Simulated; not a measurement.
# W3C: what a guessed cell relaxes into

Where does this trial cell of W3C go when cell and atoms are let free?

Computed with an electronic-structure code (DFT PBE, scalar-relativistic, plane waves, PAW, unless a step's input says otherwise).

## (1) The structure to begin with

The structure is cubic, space group Im-3m (No. 229). Conventional cell: a = 5.090 Å, b = 5.090 Å, c = 5.090 Å, α = 90.00°, β = 90.00°, γ = 90.00°. Around W (site symmetry 4/mmm) lie 4 W at 2.55 Å and 2 C at 2.55 Å. C (site symmetry m-3m) is surrounded by 6 W at 2.55 Å.

Structure file:

```cif
data_structure
_symmetry_space_group_name_H-M 'Im-3m'
_symmetry_Int_Tables_number 229
_cell_length_a 5.0903
_cell_length_b 5.0903
_cell_length_c 5.0903
_cell_angle_alpha 90.000
_cell_angle_beta 90.000
_cell_angle_gamma 90.000
_cell_volume 131.89
loop_
_atom_site_label
_atom_site_type_symbol
_atom_site_symmetry_multiplicity
_atom_site_Wyckoff_symbol
_atom_site_fract_x
_atom_site_fract_y
_atom_site_fract_z
_atom_site_occupancy
W1 W 6 b 0.50000 0.00000 0.00000 1
C1 C 2 a 0.00000 0.00000 0.00000 1
```

Recipe of the guess: species swapped into a database cell of Sb3Au (Im-3m, No. 229), with W on the Sb sites and C on the Au sites. Lengths come from tabulated atomic sizes and are only a guess.

## (2) A first look at the guess

Input file input.yaml:

```yaml
crystal:
  lattice:
    - [-2.54513557, 2.54513557, 2.54513557]
    - [2.54513557, -2.54513557, 2.54513557]
    - [2.54513557, 2.54513557, -2.54513557]
  atoms:
    - { symbol: W, position: [0.0, 0.5, 0.5] }
    - { symbol: W, position: [0.5, 0.0, 0.5] }
    - { symbol: W, position: [0.5, 0.5, 0.0] }
    - { symbol: C, position: [0.0, 0.0, 0.0] }
basis:
  ecutwfc: 420
kpoints:
  mp_grid: { grid: [6, 6, 6] }
hamiltonian:
  xc: pbe
scf:
  occupations: { method: gaussian, width: 0.1 }
  lower_state_search: "off"
output:
  forces: true
  stress: true
  eigenvalues: true
```

Started as:

```
$ dft run input.yaml --threads 1 --pin off --max-ram 2560MiB --backend cpu --events-out ev --progress --plain --runs-dir out
```

Standard output, cut to the lines that bear on the results:

```text
[...]
SCF converged after 6 iterations
Free energy (F): -31397.586327 eV
[...]
E sigma→0 (E₀):  -31397.578434 eV
Entropy (-TS):   -0.015786 eV (-3.946 meV/atom)
Fermi energy:    16.615090 eV
[...]
--- Forces (eV/Å), atoms counted from 1 ---
  atom   1  W      0.00000000    -0.00000000     0.00000000
  atom   2  W      0.00000000     0.00000000    -0.00000000
  atom   3  W      0.00000000    -0.00000000     0.00000000
  atom   4  C     -0.00000000     0.00000000     0.00000000
[...]
--- Stress (GPa, compression-positive) ---
      -12.313103      -0.000000       0.000000
        0.000000     -12.313103      -0.000000
       -0.000000      -0.000000     -12.313103
  P = ⅓ Tr σ = -12.3131 GPa (-123.131 kbar)
--- Band table (eV; the first three rows and the last of 16) ---
[...]
```

Run time: 3.6 s. Hardware: 1 thread of Intel Xeon at 2.50GHz (Skylake/Cascade Lake), shared host; peak memory 0.34 GiB.

Read-out: pressure -12.3 GPa, largest force 0.00 eV/Å, gap on this mesh none (metal). A cheap, loose relaxation comes first.

## (3) Rough relaxation on the coarse mesh

Edit input.yaml of step 2 so:

```diff
@@ -23 +23,6 @@
   eigenvalues: true
+relax:
+  adjacent_minimum: "off"
+  f_tol: 0.04
+  max_steps: 70
+  cell: { stress_tol: 0.4 }
```

Started as:

```
$ dft run input.yaml --threads 1 --pin off --max-ram 2560MiB --backend cpu --events-out ev --progress --plain --runs-dir out
```

Standard output:

```text
Warning: RAYON_NUM_THREADS=1 ignored (pool sized by the plan → 1); use --threads N
Engine: dft, x86_64-unknown-linux-gnu
Pseudopotentials: kind: paw
Pseudopotential: W, paw, valence charge 14, recommended cutoff 420 eV (normal), W.paw
Pseudopotential: C, paw, valence charge 4, recommended cutoff 420 eV (normal), C.paw
Functional definition: PBE
  parameter kappa = 0.804
  parameter beta = 0.06672455060314922
  exchange = pbe_x(kappa = kappa, mu = beta*pi^2/3)
  correlation = pbe_c(beta = beta)
Crystal: 4 atoms, lattice volume = 65.947 Å³
Basis set: ecut = 420 eV, 1289 PW (Γ), exchange–correlation on 60×60×60 points (8 copies of the dense FFT grid, shifted against one another)
Bands: 28, of which v1, the nominal top of the filled ones, is band 23 counted from 1 (22 counted from 0)
Symmetry: 48 space group operations
Space group: Im-3m (ITA 229), of the structure as read, at distance tolerance 4.0e-5 Å
k-points: 16 of 216
Non-local potential: W, projectors of the file, l = 0: 3, l = 1: 2, l = 2: 2, l = 3: 1
Non-local potential: C, projectors of the file, l = 0: 2, l = 1: 2, l = 2: 1
PAW form: soft (Blöchl's): semilocal exchange-correlation on the pseudo side does not see the compensation charge
PAW one-centre angular grid: W, 590 points (default); XC on 64 Gauss nodes
PAW one-centre angular grid: C, 110 points (default); XC on 64 Gauss nodes
Initial density: superposition of atomic densities (neutral atoms: chi_scale 0, normalization atom), corrected by the library's trained network
Initial wavefunctions: pseudopotential atomic-orbital guess
Functional: x = pbe(κ = 0.804, μ = 0.2195149727645171), c = pbe(β = 0.06672455060314922)
SCF iter   1: F=—  HF=-31397.594924 eV  |F-HF|=—  |Δ(HF+E_count)|=         —  Δρ=9.13e-3  dr2=5.23e-2  ethr=1.77e-3  ⟨swp⟩=4.9  Hψ=1851  notcnv=0
preconditioner: auto → Kerker (q_TF=auto, 2.569 Å⁻¹)  [metal: Δε(μ)=0.073 eV  Ē_g=4.905 eV  σ=0.100 eV  W_gap=0.40  n_scr=18 (ndim 8)  ℏωp=21.4 eV  f_vac=0.000  D(μ)=2.90/eV (n_scr^D=18)]
SCF iter   2: F=—  HF=-31397.587935 eV  |F-HF|=—  |Δ(HF+E_count)|=   6.99e-3  Δρ=4.76e-3  dr2=1.14e-2  ethr=1.14e-4  ⟨swp⟩=1.1  Hψ=577  notcnv=0  defer=1
SCF iter   3: F=—  HF=-31397.586304 eV  |F-HF|=—  |Δ(HF+E_count)|=   1.63e-3  Δρ=7.73e-4  dr2=2.43e-4  ethr=2.47e-5  ⟨swp⟩=2.1  Hψ=583  notcnv=0  defer=1
SCF iter   4: F=—  HF=-31397.586322 eV  |F-HF|=—  |Δ(HF+E_count)|=   1.80e-5  Δρ=1.10e-4  dr2=6.32e-6  ethr=5.29e-7  ⟨swp⟩=2.2  Hψ=601  notcnv=0  defer=1
SCF iter   5: F=—  HF=-31397.586327 eV  |F-HF|=—  |Δ(HF+E_count)|=   5.60e-6  Δρ=2.26e-5  dr2=2.91e-7  ethr=1.37e-8  ⟨swp⟩=2.2  Hψ=612  notcnv=0  defer=1
SCF iter   6: F=-31397.586327 eV  HF=-31397.586327 eV  |F-HF|=4.18e-9  |Δ(HF+E_count)|=   4.72e-8  Δρ=4.22e-6  dr2=5.94e-9  ethr=2.17e-10  ⟨swp⟩=6.9  Hψ=1685  notcnv=0
SCF 1 converged in 6 iterations: F = -31397.586327 eV  dr2 = 5.94e-9
relax step   1: F+E_penalty+E_count = -31397.58632721 eV  Δ(F+E_penalty+E_count) = +0.000e0 eV  max|allowed force component| = 1.588e-29 eV/Å  Δτ_max = 0.0000 Å  P = -12.313 GPa  Ω = 65.947 Å³  (6 SCF iters, dr2 threshold 1.00e-7 eV, accepted)
Crystal: 4 atoms, lattice volume = 56.764 Å³
Basis set: ecut = 420 eV, 1061 PW (Γ), exchange–correlation on 60×60×60 points (8 copies of the dense FFT grid, shifted against one another)
Initial density: handed on by an earlier stage of this run
Initial wavefunctions: those handed on with the density
iter 1 solved again at ethr=1.47e-4 eV; its pass at ethr=3.10e-3 eV (dr2=6.78e-2 eV) is discarded
SCF iter   1: F=—  HF=-31397.422372 eV  |F-HF|=—  |Δ(HF+E_count)|=         —  Δρ=1.11e-2  dr2=6.74e-2  ethr=1.47e-4  ⟨swp⟩=1.0  Hψ=2629  notcnv=0
preconditioner: auto → Kerker (q_TF=auto, 2.634 Å⁻¹)  [metal: Δε(μ)=0.082 eV  Ē_g=5.676 eV  σ=0.100 eV  W_gap=0.43  n_scr=18 (ndim 8)  ℏωp=23.1 eV  f_vac=0.000  D(μ)=3.58/eV (n_scr^D=42)]
SCF iter   2: F=—  HF=-31397.411262 eV  |F-HF|=—  |Δ(HF+E_count)|=   1.11e-2  Δρ=5.83e-3  dr2=1.78e-2  ethr=1.47e-4  ⟨swp⟩=1.9  Hψ=516  notcnv=0
SCF iter   3: F=—  HF=-31397.406741 eV  |F-HF|=—  |Δ(HF+E_count)|=   4.52e-3  Δρ=1.04e-3  dr2=6.43e-4  ethr=3.88e-5  ⟨swp⟩=2.0  Hψ=614  notcnv=0
SCF iter   4: F=—  HF=-31397.406645 eV  |F-HF|=—  |Δ(HF+E_count)|=   9.65e-5  Δρ=1.70e-4  dr2=8.93e-6  ethr=1.40e-6  ⟨swp⟩=2.1  Hψ=594  notcnv=0
SCF iter   5: F=—  HF=-31397.406652 eV  |F-HF|=—  |Δ(HF+E_count)|=   7.34e-6  Δρ=3.58e-5  dr2=4.66e-7  ethr=1.94e-8  ⟨swp⟩=2.6  Hψ=693  notcnv=0
SCF iter   6: F=-31397.406652 eV  HF=-31397.406652 eV  |F-HF|=1.99e-9  |Δ(HF+E_count)|=   1.86e-7  Δρ=4.79e-6  dr2=8.72e-9  ethr=8.70e-10  ⟨swp⟩=5.2  Hψ=1706  notcnv=0
SCF 2 converged in 6 iterations: F = -31397.406652 eV  dr2 = 8.72e-9
relax step   2: F+E_penalty+E_count = -31397.40665244 eV  Δ(F+E_penalty+E_count) = +1.797e-1 eV  max|allowed force component| = 1.145e-29 eV/Å  Δτ_max = 0.0000 Å  P = +23.003 GPa  Ω = 56.764 Å³  energy of the carried Pulay correction = +7.465e-3 eV  (6 SCF iters, dr2 threshold 4.00e-7 eV, rejected (line search))
Crystal: 4 atoms, lattice volume = 62.426 Å³
Basis set: ecut = 420 eV, 1205 PW (Γ), exchange–correlation on 60×60×60 points (8 copies of the dense FFT grid, shifted against one another)
iter 1 solved again at ethr=8.66e-5 eV; its pass at ethr=3.10e-3 eV (dr2=3.98e-2 eV) is discarded
SCF iter   1: F=—  HF=-31397.755849 eV  |F-HF|=—  |Δ(HF+E_count)|=         —  Δρ=7.57e-3  dr2=3.98e-2  ethr=8.66e-5  ⟨swp⟩=1.1  Hψ=2347  notcnv=0
preconditioner: auto → Kerker (q_TF=auto, 2.593 Å⁻¹)  [metal: Δε(μ)=0.062 eV  Ē_g=5.155 eV  σ=0.100 eV  W_gap=0.34  n_scr=18 (ndim 8)  ℏωp=22.0 eV  f_vac=0.000  D(μ)=3.39/eV (n_scr^D=42)]
SCF iter   2: F=—  HF=-31397.750363 eV  |F-HF|=—  |Δ(HF+E_count)|=   5.49e-3  Δρ=3.91e-3  dr2=9.93e-3  ethr=8.66e-5  ⟨swp⟩=1.9  Hψ=493  notcnv=0
SCF iter   3: F=—  HF=-31397.748158 eV  |F-HF|=—  |Δ(HF+E_count)|=   2.21e-3  Δρ=6.95e-4  dr2=3.35e-4  ethr=2.16e-5  ⟨swp⟩=2.0  Hψ=610  notcnv=0
SCF iter   4: F=—  HF=-31397.748122 eV  |F-HF|=—  |Δ(HF+E_count)|=   3.61e-5  Δρ=1.08e-4  dr2=4.13e-6  ethr=7.27e-7  ⟨swp⟩=2.0  Hψ=592  notcnv=0
SCF iter   5: F=—  HF=-31397.748126 eV  |F-HF|=—  |Δ(HF+E_count)|=   4.54e-6  Δρ=2.27e-5  dr2=2.43e-7  ethr=8.98e-9  ⟨swp⟩=2.4  Hψ=724  notcnv=0
SCF iter   6: F=—  HF=-31397.748126 eV  |F-HF|=—  |Δ(HF+E_count)|=   1.00e-7  Δρ=3.64e-6  dr2=6.44e-9  ethr=5.29e-10  ⟨swp⟩=2.1  Hψ=623  notcnv=0
SCF iter   7: F=-31397.748126 eV  HF=-31397.748126 eV  |F-HF|=3.64e-12  |Δ(HF+E_count)|=   1.31e-9  Δρ=5.10e-7  dr2=1.31e-10  ethr=5.57e-12  ⟨swp⟩=4.6  Hψ=1533  notcnv=0
SCF 3 converged in 7 iterations: F = -31397.748126 eV  dr2 = 1.31e-10
relax step   3: F+E_penalty+E_count = -31397.74812647 eV  Δ(F+E_penalty+E_count) = -1.618e-1 eV  max|allowed force component| = 3.340e-29 eV/Å  Δτ_max = 0.0000 Å  P = -1.650 GPa  Ω = 62.426 Å³  energy of the carried Pulay correction = +2.735e-3 eV  (7 SCF iters, accepted)
Crystal: 4 atoms, lattice volume = 61.974 Å³
iter 1 solved again at ethr=5.75e-7 eV; its pass at ethr=3.10e-3 eV (dr2=2.64e-4 eV) is discarded
SCF iter   1: F=—  HF=-31397.750944 eV  |F-HF|=—  |Δ(HF+E_count)|=         —  Δρ=5.86e-4  dr2=2.18e-4  ethr=5.75e-7  ⟨swp⟩=2.1  Hψ=2217  notcnv=0
preconditioner: auto → Kerker (q_TF=auto, 2.596 Å⁻¹)  [metal: Δε(μ)=0.058 eV  Ē_g=5.197 eV  σ=0.100 eV  W_gap=0.30  n_scr=18 (ndim 8)  ℏωp=22.1 eV  f_vac=0.000  D(μ)=3.21/eV (n_scr^D=18)]
SCF iter   2: F=—  HF=-31397.750911 eV  |F-HF|=—  |Δ(HF+E_count)|=   3.38e-5  Δρ=3.05e-4  dr2=5.56e-5  ethr=4.74e-7  ⟨swp⟩=1.9  Hψ=483  notcnv=0
SCF iter   3: F=—  HF=-31397.750896 eV  |F-HF|=—  |Δ(HF+E_count)|=   1.44e-5  Δρ=5.96e-5  dr2=2.29e-6  ethr=1.21e-7  ⟨swp⟩=2.0  Hψ=595  notcnv=0
iter 4 did not close the SCF: its close was put off for the readings that it lacked (scf_convergence_deferred on its scf_iter line)
SCF iter   4: F=-31397.750896 eV  HF=-31397.750896 eV  |F-HF|=2.14e-8  |Δ(HF+E_count)|=   4.07e-7  Δρ=1.22e-5  dr2=7.78e-8  ethr=4.99e-9  ⟨swp⟩=2.1  Hψ=614  notcnv=0
iter 5 did not close the SCF: its close was put off for the readings that it lacked (scf_convergence_deferred on its scf_iter line)
SCF iter   5: F=-31397.750896 eV  HF=-31397.750896 eV  |F-HF|=8.62e-10  |Δ(HF+E_count)|=   1.07e-8  Δρ=2.21e-6  dr2=1.95e-9  ethr=1.69e-10  ⟨swp⟩=2.0  Hψ=570  notcnv=0
SCF iter   6: F=-31397.750896 eV  HF=-31397.750896 eV  |F-HF|=1.09e-11  |Δ(HF+E_count)|=  9.79e-10  Δρ=3.23e-7  dr2=5.26e-11  ethr=4.24e-12  ⟨swp⟩=1.1  Hψ=1084  notcnv=0
SCF 4 converged in 6 iterations: F = -31397.750896 eV  dr2 = 5.26e-11
relax step   4: F+E_penalty+E_count = -31397.75089587 eV  Δ(F+E_penalty+E_count) = -2.769e-3 eV  max|allowed force component| = 1.321e-29 eV/Å  Δτ_max = 0.0000 Å  P = -0.043 GPa  Ω = 61.974 Å³  energy of the carried Pulay correction = +3.098e-3 eV  (6 SCF iters, dr2 threshold 4.00e-7 eV, accepted)
Initial wavefunctions: pseudopotential atomic-orbital guess (no wavefunctions were taken with the density)
iter 1 solved again at ethr=1.09e-8 eV; its pass at ethr=3.10e-3 eV (dr2=5.00e-6 eV) is discarded
SCF iter   1: F=—  HF=-31397.748282 eV  |F-HF|=—  |Δ(HF+E_count)|=         —  Δρ=1.85e-4  dr2=3.82e-6  ethr=1.09e-8  ⟨swp⟩=3.4  Hψ=3258  notcnv=0
preconditioner: auto → Kerker (q_TF=auto, 2.596 Å⁻¹)  [metal: Δε(μ)=0.058 eV  Ē_g=5.196 eV  σ=0.100 eV  W_gap=0.30  n_scr=18 (ndim 8)  ℏωp=22.1 eV  f_vac=0.000  D(μ)=3.23/eV (n_scr^D=18)]
SCF iter   2: F=—  HF=-31397.748277 eV  |F-HF|=—  |Δ(HF+E_count)|=   4.78e-6  Δρ=9.82e-5  dr2=8.61e-7  ethr=8.31e-9  ⟨swp⟩=2.0  Hψ=503  notcnv=0
SCF iter   3: F=—  HF=-31397.748279 eV  |F-HF|=—  |Δ(HF+E_count)|=   1.14e-6  Δρ=8.50e-6  dr2=7.61e-9  ethr=1.87e-9  ⟨swp⟩=2.1  Hψ=652  notcnv=0
iter 4 did not close the SCF: its close was put off for the readings that it lacked (scf_convergence_deferred on its scf_iter line)
SCF iter   4: F=-31397.748279 eV  HF=-31397.748279 eV  |F-HF|=1.31e-10  |Δ(HF+E_count)|=   9.69e-9  Δρ=7.97e-7  dr2=2.97e-10  ethr=1.66e-11  ⟨swp⟩=2.2  Hψ=690  notcnv=0
iter 5 did not close the SCF: its close was put off for the readings that it lacked (scf_convergence_deferred on its scf_iter line)
SCF iter   5: F=-31397.748279 eV  HF=-31397.748279 eV  |F-HF|=1.82e-11  |Δ(HF+E_count)|=  6.18e-11  Δρ=1.37e-7  dr2=1.08e-11  ethr=1.00e-12  ⟨swp⟩=2.0  Hψ=617  notcnv=0
SCF iter   6: F=-31397.748279 eV  HF=-31397.748279 eV  |F-HF|=7.28e-12  |Δ(HF+E_count)|=  1.46e-11  Δρ=3.41e-8  dr2=6.52e-13  ethr=1.00e-12  ⟨swp⟩=1.2  Hψ=963  notcnv=0
SCF 5 converged in 6 iterations: F = -31397.748279 eV  dr2 = 6.52e-13
relax step   5: F+E_penalty+E_count = -31397.74827852 eV  Δ(F+E_penalty+E_count) = +2.617e-3 eV  max|allowed force component| = 1.113e-29 eV/Å  Δτ_max = 0.0000 Å  P = -0.082 GPa  Ω = 61.974 Å³  stress off target by 8.17e-2 GPa  SCF on the basis re-selected at this cell (its energy is not comparable with the rows above)  (6 SCF iters)
basis re-selected at this cell: Δ(F+E_penalty+E_count) = +2.617e-3 eV, ΔP = -0.038 GPa vs the last step (what re-selecting the basis moved, of the pressure what is left beyond the Pulay correction that the steps carried, after the strain that the cell walked since its last selection, with what the two solves' SCF thresholds leave and, on support functions, any second-order correction that the steps lacked; it is no measure of the basis error at this ecutwfc). This SCF's stress stands 8.17e-2 GPa from its target on what of the cell is left free (relax.cell.stress_tol is 4.00e-1 GPa) and its largest allowed force component is 1.11e-29 eV/Å (relax.f_tol is 4.00e-2 eV/Å): within both
SCF converged after 6 iterations
Free energy (F): -31397.748279 eV
Harris-Foulkes:  -31397.748279 eV  (|F-HF|=7.28e-12)
Internal energy: -31397.732125 eV  (E = F + TS)
E sigma→0 (E₀):  -31397.740202 eV
Entropy (-TS):   -0.016153 eV (-4.038 meV/atom)
Fermi energy:    17.903864 eV
--- Per-component energies (eV) ---
  E_band       = -385.390696
  E_kinetic    = 1429.906510
  E_local      = -2453.895037  (includes V_loc(G=0)·N_el)
  E_nonlocal   = 35.458760
  E_hartree    = 876.952596
  E_xc         = -843.434876
  E_vxc        = -768.954415  (∫ρ·V_xc dr)
  E_paw        = -25787.285521  (= ΣΔE_a)
  E_vpaw       = -381.811529  (= ΣTr[D̂ρ^β])
  E_aug_tail   = -0.000153  (compensation charges beyond the density's cutoff)
  E_ewald      = -4655.434405
  E_smearing   = -0.016153  (= −TS)
  E_closure    = 0.000000  (closes the sum)
  Σ components = -31397.748279   (vs F -31397.748279, Δ=0.00e0)
--- Forces (eV/Å), atoms counted from 1 ---
  atom   1  W      0.00000000    -0.00000000    -0.00000000
  atom   2  W      0.00000000     0.00000000     0.00000000
  atom   3  W      0.00000000     0.00000000    -0.00000000
  atom   4  C      0.00000000    -0.00000000     0.00000000
  max |Σ_I F_I| component: 4.45e-29 eV/Å
--- Stress (GPa, compression-positive) ---
       -0.081668       0.000000       0.000000
        0.000000      -0.081668       0.000000
       -0.000000       0.000000      -0.081668
  P = ⅓ Tr σ = -0.0817 GPa (-0.817 kbar)
--- Band table (eV; the first three rows and the last of 16) ---
  k-point 0: bands = ["-56.1371", "-55.8633", "-55.8633", "-21.1763", "-21.1763", "-21.1763", "-20.3752", "-20.3752", "-20.3752", "-19.2218", "-19.2218", "-19.2218", "6.5106", "12.2917", "12.8080", "12.8080", "12.8080", "13.6167", "13.6167", "16.7604", "16.7604", "16.7604", "19.9785", "19.9785", "20.2434", "20.2434", "20.2434", "21.3906"]
  k-point 1: bands = ["-56.1209", "-55.8796", "-55.8638", "-21.1787", "-21.0624", "-21.0558", "-20.3874", "-20.3730", "-20.3672", "-19.3692", "-19.3611", "-19.2248", "6.8093", "12.3511", "12.8766", "13.1234", "13.1795", "13.8070", "14.0561", "15.7923", "16.4465", "16.8905", "19.6384", "19.7739", "20.1288", "20.2093", "21.2570", "21.3479"]
  k-point 2: bands = ["-56.0789", "-55.9217", "-55.8648", "-21.1833", "-20.7473", "-20.7249", "-20.4074", "-20.3686", "-20.3491", "-19.7551", "-19.7316", "-19.2309", "7.5100", "12.0243", "13.0108", "13.7585", "14.2540", "14.4019", "14.8019", "15.5549", "16.5169", "17.3399", "17.8986", "18.8800", "19.2751", "19.4337", "20.1645", "20.8023"]
  k-point 15: bands = ["-56.0428", "-56.0428", "-55.7778", "-21.2387", "-21.2387", "-21.2387", "-20.3181", "-20.3181", "-20.3181", "-19.2302", "-19.2302", "-19.2302", "7.4287", "13.0327", "13.0327", "13.9992", "14.5789", "14.5789", "14.5789", "15.1504", "15.1504", "15.1504", "19.2847", "19.2847", "19.2847", "19.5331", "19.5331", "21.7969"]
--- Relaxed structure (4 steps of the walk, 3 accepted, 1 SCFs on fresh bases) ---
  F+E_penalty+E_count = -31397.74827852 eV   max|allowed force component| = 1.113e-29 eV/Å   (the final SCF, on the basis selected at the relaxed cell)
  cell:  # Å, volume = 61.9737 Å³
    - [-2.4929625011781136, 2.4929625011781136, 2.4929625011781136]
    - [2.4929625011781136, -2.4929625011781136, 2.4929625011781136]
    - [2.4929625011781136, 2.4929625011781136, -2.4929625011781136]
  atoms:
    - { symbol: W, position: [-1.1828339805291195e-36, 0.5, 0.5] }
    - { symbol: W, position: [0.5, -1.169368923756893e-34, 0.5] }
    - { symbol: W, position: [0.5, 0.5, -1.073042949378527e-35] }
    - { symbol: C, position: [-2.0879708898647426e-47, -1.4857749937320788e-46, -1.533269610540161e-46] }
```

Run time: 19 s. Hardware: 1 thread of Intel Xeon at 2.50GHz (Skylake/Cascade Lake), shared host; peak memory 0.36 GiB.

Relaxation path:

```
step  energy from step 1 (eV/cell)  largest force component (eV/Å)  pressure (GPa)  volume (Å³)
   1                        0.0000                          0.0000          -12.31        65.95
   2                        0.1797                          0.0000           23.00        56.76
   3                       -0.1618                          0.0000           -1.65        62.43
   4                       -0.1646                          0.0000           -0.04        61.97
   5                       -0.1620                          0.0000           -0.08        61.97
```

Step 1 is the start. Step 5 repeats the geometry before it on a plane-wave basis chosen anew for that cell, so its energy need not be comparable with the rows above. Step 2 was tried and not accepted.

Lengths and angles in the start's conventional setting:

|  | before | after | change |
| --- | --- | --- | --- |
| a (Å) | 5.090 | 4.986 | -2.0 % |
| b (Å) | 5.090 | 4.986 | -2.0 % |
| c (Å) | 5.090 | 4.986 | -2.0 % |
| volume (Å³/atom) | 16.49 | 15.49 | -6.0 % |
| shortest distance (Å) | 2.545 | 2.493 | -2.0 % |
| space group (0.01 Å) | Im-3m | Im-3m | same |

The run keeps the 48 symmetry operations of the start, so it could not have lowered the symmetry.

(Continued in part 2 of 2.)
